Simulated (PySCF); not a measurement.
# C2H7OPSi: NMR shifts at several levels of theory, part 2 of 2

PySCF 2.14.0. Atoms count from 0. The steps go on from the part before.

## Step 9: Nuclear shieldings: wB97X-D/pcSseg-2

Job settings and geometry (Å):

```
{"job": {"kind": "nmr", "xc": "wB97X-D", "basis": "pcSseg-2", "pop": false}, "charge": 0, "multiplicity": 1}
C     -2.107203     0.037540     0.448331
C     -1.065463     0.578013    -0.194686
Si     0.690915     0.220862     0.325514
O      0.715432    -0.852488     1.604031
P      1.741371    -0.700832    -1.462483
H     -1.962574    -0.617062     1.315505
H     -3.144286     0.227364     0.150058
H     -1.259902     1.235305    -1.052997
H      1.372053     1.448662     0.822234
H      0.491541    -1.763987     1.392138
H      3.047406    -0.283012    -1.062742
H      1.516647     0.449804    -2.280483
```

With the program's defaults for keys left out, this is: GIAO wB97X-D/pcSseg-2 NMR shielding, non-relativistic, gas phase.

What it wrote:

```text
coarse grid: 10848 points
cycle   1  E = -786.4488103883  dE =  2.843e-01  |g| = 7.442e-01  |ddm| = 2.431e+00
cycle   2  E = -786.4183345569  dE =  3.048e-02  |g| = 8.910e-01  |ddm| = 8.990e-01
cycle   3  E = -786.5532960203  dE = -1.350e-01  |g| = 6.543e-02  |ddm| = 5.070e-01
cycle   4  E = -786.5541988940  dE = -9.029e-04  |g| = 2.695e-02  |ddm| = 7.516e-02
cycle   5  E = -786.5543846443  dE = -1.858e-04  |g| = 7.350e-03  |ddm| = 2.863e-02
cycle   6  E = -786.5543994692  dE = -1.482e-05  |g| = 2.964e-03  |ddm| = 9.288e-03
cycle   7  E = -786.5544019851  dE = -2.516e-06  |g| = 7.530e-04  |ddm| = 3.958e-03
final grid: 95080 points
cycle   8  E = -786.5617065319  dE = -1.467e-04  |g| = 5.384e-03  |ddm| = 3.809e-02
cycle   9  E = -786.5617091215  dE = -2.590e-06  |g| = 4.370e-03  |ddm| = 6.785e-03
cycle  10  E = -786.5617124997  dE = -3.378e-06  |g| = 8.337e-04  |ddm| = 2.535e-03
cycle  11  E = -786.5617126092  dE = -1.095e-07  |g| = 4.032e-04  |ddm| = 8.203e-04
cycle  12  E = -786.5617126449  dE = -3.570e-08  |g| = 5.291e-05  |ddm| = 3.381e-04
cycle  13  E = -786.5617126461  dE = -1.186e-09  |g| = 2.048e-05  |ddm| = 1.238e-04
cycle  14  E = -786.5617126463  dE = -1.637e-10  |g| = 1.047e-05  |ddm| = 4.701e-05
converged SCF energy = -786.5617126463

GIAO shielding tensors (ppm)
atom      isotropic    diamagn.    paramagn.     s11        s22        s33       span
  0 C       35.729     251.741    -216.012    -99.483     35.822    170.847    270.330
  1 C       33.845     259.896    -226.051    -92.740     30.375    163.898    256.638
  2 Si     344.704     877.849    -533.145    293.800    330.160    410.152    116.352
  3 O      298.368     385.309     -86.941    266.647    298.824    329.633     62.985
  4 P      565.760     967.457    -401.696    513.413    573.772    610.096     96.682
  5 H       24.991      31.828      -6.837     20.972     24.054     29.945      8.973
  6 H       24.857      29.131      -4.274     21.688     24.484     28.400      6.712
  7 H       24.952      32.059      -7.108     21.915     25.024     27.916      6.001
  8 H       25.693      29.459      -3.766     22.727     24.342     30.011      7.284
  9 H       30.621      32.583      -1.962     23.591     25.738     42.534     18.943
 10 H       29.331      29.164       0.167     24.897     26.562     36.534     11.637
 11 H       29.837      30.370      -0.533     25.139     27.308     37.063     11.923
```

Run time: 51 s. Hardware: 1 thread of Arm Neoverse V1, shared host; peak memory 1.3 GiB.

Key values: δ C1 150.6, C0 148.7, Si2 -4.0, O3 28.5, H6 6.50, H7 6.40 ppm.

## Step 10: Shielding tensors: LC-wPBE/pcSseg-2

Same as in step 9 but for these lines:

```diff
@@ -1,2 +1,2 @@
-{"job": {"kind": "nmr", "xc": "wB97X-D", "basis": "pcSseg-2", "pop": false}, "charge": 0, "multiplicity": 1}
+{"job": {"kind": "nmr", "xc": "LC-wPBE", "basis": "pcSseg-2", "pop": false}, "charge": 0, "multiplicity": 1}
 C     -2.107203     0.037540     0.448331
```

Level: GIAO LC-wPBE/pcSseg-2 NMR shielding, non-relativistic, gas phase.

What it wrote:

```text
coarse grid: 10848 points
cycle   1  E = -786.2152814375  dE =  2.987e-01  |g| = 7.264e-01  |ddm| = 2.431e+00
cycle   2  E = -786.2157602855  dE = -4.788e-04  |g| = 7.895e-01  |ddm| = 7.772e-01
cycle   3  E = -786.3170827087  dE = -1.013e-01  |g| = 6.356e-02  |ddm| = 4.073e-01
cycle   4  E = -786.3180854466  dE = -1.003e-03  |g| = 2.252e-02  |ddm| = 7.940e-02
cycle   5  E = -786.3182371119  dE = -1.517e-04  |g| = 7.385e-03  |ddm| = 3.041e-02
cycle   6  E = -786.3182536140  dE = -1.650e-05  |g| = 2.358e-03  |ddm| = 9.966e-03
cycle   7  E = -786.3182558024  dE = -2.188e-06  |g| = 8.828e-04  |ddm| = 4.717e-03
final grid: 95080 points
cycle   8  E = -786.3278947066  dE = -1.108e-04  |g| = 6.807e-03  |ddm| = 3.038e-02
cycle   9  E = -786.3278980676  dE = -3.361e-06  |g| = 3.643e-03  |ddm| = 4.677e-03
cycle  10  E = -786.3278997117  dE = -1.644e-06  |g| = 4.048e-04  |ddm| = 2.123e-03
cycle  11  E = -786.3278997507  dE = -3.903e-08  |g| = 2.527e-04  |ddm| = 4.876e-04
cycle  12  E = -786.3278997640  dE = -1.331e-08  |g| = 6.206e-05  |ddm| = 2.093e-04
cycle  13  E = -786.3278997652  dE = -1.188e-09  |g| = 1.831e-05  |ddm| = 8.787e-05
cycle  14  E = -786.3278997654  dE = -2.040e-10  |g| = 6.086e-06  |ddm| = 6.232e-05
converged SCF energy = -786.3278997654

GIAO shielding tensors (ppm)
atom      isotropic    diamagn.    paramagn.     s11        s22        s33       span
  0 C       34.151     250.908    -216.758   -108.615     35.066    176.001    284.616
  1 C       34.053     259.412    -225.359    -98.326     30.804    169.681    268.007
  2 Si     347.724     877.471    -529.746    296.891    330.495    415.787    118.897
  3 O      305.517     385.452     -79.935    274.868    306.051    335.632     60.764
  4 P      576.407     967.059    -390.652    522.690    581.709    624.824    102.135
  5 H       24.835      31.725      -6.890     20.666     23.899     29.939      9.273
  6 H       24.710      29.268      -4.558     21.423     24.351     28.355      6.932
  7 H       24.825      31.945      -7.121     21.775     24.860     27.839      6.065
  8 H       25.780      29.450      -3.670     22.801     24.416     30.123      7.321
  9 H       30.520      32.587      -2.067     23.335     25.550     42.675     19.339
 10 H       29.293      29.141       0.152     24.750     26.456     36.674     11.924
 11 H       29.816      30.312      -0.496     24.995     27.196     37.257     12.263
```

Run time: 62 s. Hardware: 1 thread of Arm Neoverse V1, shared host; peak memory 1.2 GiB.

Key values: δ C1 154.2, C0 154.1, Si2 -1.1, O3 27.1, H6 6.61, H7 6.49 ppm.

## Step 11: Nuclear shieldings: PBE0/STO-3G

Same as in step 10 but for these lines:

```diff
@@ -1,2 +1,2 @@
-{"job": {"kind": "nmr", "xc": "LC-wPBE", "basis": "pcSseg-2", "pop": false}, "charge": 0, "multiplicity": 1}
+{"job": {"kind": "nmr", "xc": "PBE0", "basis": "STO-3G", "pop": true}, "charge": 0, "multiplicity": 1}
 C     -2.107203     0.037540     0.448331
```

Method: GIAO PBE0/STO-3G NMR shielding, non-relativistic, gas phase.

What it wrote:

```text
coarse grid: 10848 points
cycle   1  E = -776.7831642053  dE =  1.159e-01  |g| = 5.500e-01  |ddm| = 4.166e+00
cycle   2  E = -776.7535083829  dE =  2.966e-02  |g| = 6.741e-01  |ddm| = 1.816e+00
cycle   3  E = -776.8951587830  dE = -1.417e-01  |g| = 5.339e-02  |ddm| = 1.044e+00
cycle   4  E = -776.8960286173  dE = -8.698e-04  |g| = 2.683e-02  |ddm| = 1.279e-01
cycle   5  E = -776.8962200467  dE = -1.914e-04  |g| = 1.344e-02  |ddm| = 4.792e-02
cycle   6  E = -776.8962733913  dE = -5.334e-05  |g| = 1.704e-03  |ddm| = 1.699e-02
cycle   7  E = -776.8962745058  dE = -1.115e-06  |g| = 3.256e-04  |ddm| = 3.395e-03
final grid: 95080 points
cycle   8  E = -776.8547495600  dE = -6.238e-06  |g| = 2.835e-03  |ddm| = 1.300e-02
cycle   9  E = -776.8547502799  dE = -7.199e-07  |g| = 2.527e-03  |ddm| = 8.679e-03
cycle  10  E = -776.8547524150  dE = -2.135e-06  |g| = 6.169e-04  |ddm| = 4.269e-03
cycle  11  E = -776.8547525309  dE = -1.159e-07  |g| = 7.497e-05  |ddm| = 7.606e-04
cycle  12  E = -776.8547525327  dE = -1.769e-09  |g| = 1.122e-05  |ddm| = 1.154e-04
cycle  13  E = -776.8547525327  dE = -4.820e-11  |g| = 3.485e-06  |ddm| = 2.649e-05
converged SCF energy = -776.8547525327

GIAO shielding tensors (ppm)
atom      isotropic    diamagn.    paramagn.     s11        s22        s33       span
  0 C      121.784     253.447    -131.663     22.069    130.627    212.655    190.586
  1 C      119.921     255.607    -135.686     19.288    113.579    226.896    207.608
  2 Si     516.516     870.550    -354.034    447.238    508.919    593.391    146.153
  3 O      411.827     376.739      35.088    290.645    423.820    521.017    230.372
  4 P      733.001     955.350    -222.349    697.122    719.402    782.478     85.356
  5 H       27.142      32.221      -5.080     23.947     25.217     32.260      8.313
  6 H       26.950      29.836      -2.887     23.756     25.945     31.148      7.392
  7 H       26.834      32.153      -5.318     25.196     26.039     29.268      4.072
  8 H       29.690      32.263      -2.573     26.029     26.759     36.282     10.253
  9 H       36.005      31.692       4.313     29.002     32.442     46.571     17.569
 10 H       32.430      31.097       1.334     27.079     29.470     40.742     13.663
 11 H       32.462      32.351       0.111     26.818     30.334     40.234     13.415
```

Wall time 3.1 s (1 thread of Arm Neoverse V1, shared host); peak memory 0.44 GiB.

Key values: δ C1 114.8, C0 112.9, Si2 1.1, O3 -70.1, H7 5.77, H6 5.66 ppm.

## Step 12: Shielding tensors: PBE0/6-31G

Same as in step 11 but for these lines:

```diff
@@ -1,2 +1,2 @@
-{"job": {"kind": "nmr", "xc": "PBE0", "basis": "STO-3G", "pop": true}, "charge": 0, "multiplicity": 1}
+{"job": {"kind": "nmr", "xc": "PBE0", "basis": "6-31G", "pop": true}, "charge": 0, "multiplicity": 1}
 C     -2.107203     0.037540     0.448331
```

With the program's defaults for keys left out, this is: GIAO PBE0/6-31G NMR shielding, non-relativistic, gas phase.

What it wrote:

```text
coarse grid: 10848 points
cycle   1  E = -785.8674950333  dE =  4.351e-01  |g| = 7.132e-01  |ddm| = 3.155e+00
cycle   2  E = -785.7115875411  dE =  1.559e-01  |g| = 1.142e+00  |ddm| = 2.107e+00
cycle   3  E = -785.9758416606  dE = -2.643e-01  |g| = 1.072e-01  |ddm| = 1.454e+00
cycle   4  E = -785.9786969935  dE = -2.855e-03  |g| = 3.878e-02  |ddm| = 1.768e-01
cycle   5  E = -785.9790611859  dE = -3.642e-04  |g| = 1.552e-02  |ddm| = 4.924e-02
cycle   6  E = -785.9791269328  dE = -6.575e-05  |g| = 2.361e-03  |ddm| = 1.671e-02
cycle   7  E = -785.9791286629  dE = -1.730e-06  |g| = 4.347e-04  |ddm| = 3.754e-03
final grid: 95080 points
cycle   8  E = -785.9187206041  dE = -8.489e-06  |g| = 6.235e-03  |ddm| = 1.815e-02
cycle   9  E = -785.9187160687  dE =  4.535e-06  |g| = 7.722e-03  |ddm| = 1.647e-02
cycle  10  E = -785.9187315299  dE = -1.546e-05  |g| = 9.828e-04  |ddm| = 9.027e-03
cycle  11  E = -785.9187317427  dE = -2.127e-07  |g| = 5.828e-05  |ddm| = 1.032e-03
cycle  12  E = -785.9187317426  dE =  1.162e-10  |g| = 6.696e-05  |ddm| = 1.349e-04
cycle  13  E = -785.9187317438  dE = -1.227e-09  |g| = 6.933e-06  |ddm| = 6.635e-05
cycle  14  E = -785.9187317438  dE = -2.069e-11  |g| = 1.253e-06  |ddm| = 1.520e-05
converged SCF energy = -785.9187317438

GIAO shielding tensors (ppm)
atom      isotropic    diamagn.    paramagn.     s11        s22        s33       span
  0 C       66.722     255.092    -188.370    -49.024     62.570    186.621    235.645
  1 C       67.581     261.207    -193.626    -39.299     65.024    177.018    216.318
  2 Si     414.066     880.173    -466.107    358.368    398.874    484.957    126.589
  3 O      325.101     394.949     -69.848    273.704    319.736    381.862    108.158
  4 P      629.036     967.782    -338.746    581.485    631.456    674.167     92.682
  5 H       25.966      31.001      -5.035     22.277     24.631     30.990      8.713
  6 H       25.898      28.881      -2.983     22.759     25.738     29.199      6.440
  7 H       26.271      31.002      -4.731     24.820     25.462     28.531      3.711
  8 H       26.709      29.410      -2.701     22.990     24.581     32.556      9.566
  9 H       32.912      30.773       2.139     25.611     28.163     44.962     19.351
 10 H       30.756      30.618       0.138     25.759     27.683     38.826     13.067
 11 H       31.227      31.083       0.144     25.951     28.709     39.022     13.071
```

Wall time 6.1 s (1 thread of Arm Neoverse V1, shared host); peak memory 0.44 GiB.

In short: δ C0 132.8, C1 132.0, Si2 30.7, O3 -6.6, H6 6.71, H5 6.65 ppm.

## Step 13: Run by run: NMR shifts

Shifts (ppm) of some atoms, chosen among heavy atoms and hydrogens apart, with basis size and wall time:

| run | C1 | C0 | H8 | H9 | Si2 | O3 | P4 | functions | time |
| --- | --- | --- | --- | --- | --- | --- | --- | --- | --- |
| PBE0/pcSseg-2 | 150.2 | 147.2 | 5.84 | 0.68 | -3.1 | 31.2 | -274.6 | 292 | 38 s |
| mPW1PW91/pcSseg-2 | 150.0 | 147.2 | 5.80 | 0.70 | -3.3 | 30.3 | -272.3 | 292 | 38 s |
| WP04/pcSseg-2 | 146.8 | 144.5 | 5.11 | 0.83 | -8.8 | 22.9 | -229.3 | 292 | 40 s |
| B97-2/pcSseg-2 | 146.2 | 143.6 | 5.73 | 0.67 | -4.9 | 29.0 | -265.9 | 292 | 39 s |
| BHandHLYP/pcSseg-2 | 149.9 | 147.5 | 5.50 | 0.87 | -6.3 | 26.1 | -257.1 | 292 | 38 s |
| CAM-B3LYP/pcSseg-2 | 153.4 | 149.0 | 5.66 | 0.75 | -4.2 | 32.3 | -267.6 | 292 | 53 s |
| wB97X-D/pcSseg-2 | 150.6 | 148.7 | 5.66 | 0.74 | -4.0 | 28.5 | -272.7 | 292 | 51 s |
| LC-wPBE/pcSseg-2 | 154.2 | 154.1 | 5.54 | 0.80 | -1.1 | 27.1 | -284.5 | 292 | 62 s |
| PBE0/STO-3G | 114.8 | 112.9 | 2.92 | -3.40 | 1.1 | -70.1 | -28.3 | 40 | 3.1 s |
| PBE0/6-31G | 132.0 | 132.8 | 5.90 | -0.30 | 30.7 | -6.6 | -264.7 | 67 | 6.1 s |

## Step 14: What came out

The summary covers parts 1 to 2.

| quantity | value |
| --- | --- |
| point group | C1 |
| rotational constants (main isotopes) | 4.52, 1.93, 1.54 GHz |
| 13C shifts against TMS (PBE0/pcSseg-2) | 150.2, 147.2 ppm |
| 1H shifts against TMS (PBE0/pcSseg-2, means over atoms taken as alike) | 6.51, 6.47, 6.35, 5.84, 1.80, 0.68 ppm |
| 29Si shifts against TMS (PBE0/pcSseg-2) | -3.1 ppm |
| 17O shifts against H2O (PBE0/pcSseg-2) | 31.2 ppm |
| 31P shifts against H3PO4 (PBE0/pcSseg-2) | -274.6 ppm |
| range of the shift of P4 | -284.5 to -28.3 ppm |
| property runs in this session | 10, of which 0 failed and 1 gave unsound results |

**Reading.** Single values in the summary come from the first run of each kind that ended normally (PBE0/pcSseg-2), which need not be the best level. The optimisation took 8 steps and gained 0.204 eV; among the close pairs (by a distance rule), P4–H11 changed most, from 1.377 to 1.430 Å. C1 (alkene CH) lies farthest downfield among carbon, at 150.2 ppm; as expected for a trigonal carbon in a double bond. In ppm, P4 moves most: its shift spreads over 256.1 ppm, from -284.5 (LC-wPBE/pcSseg-2) to -28.3 (PBE0/STO-3G). A minimal basis is unusable for shieldings, so that end is no result.
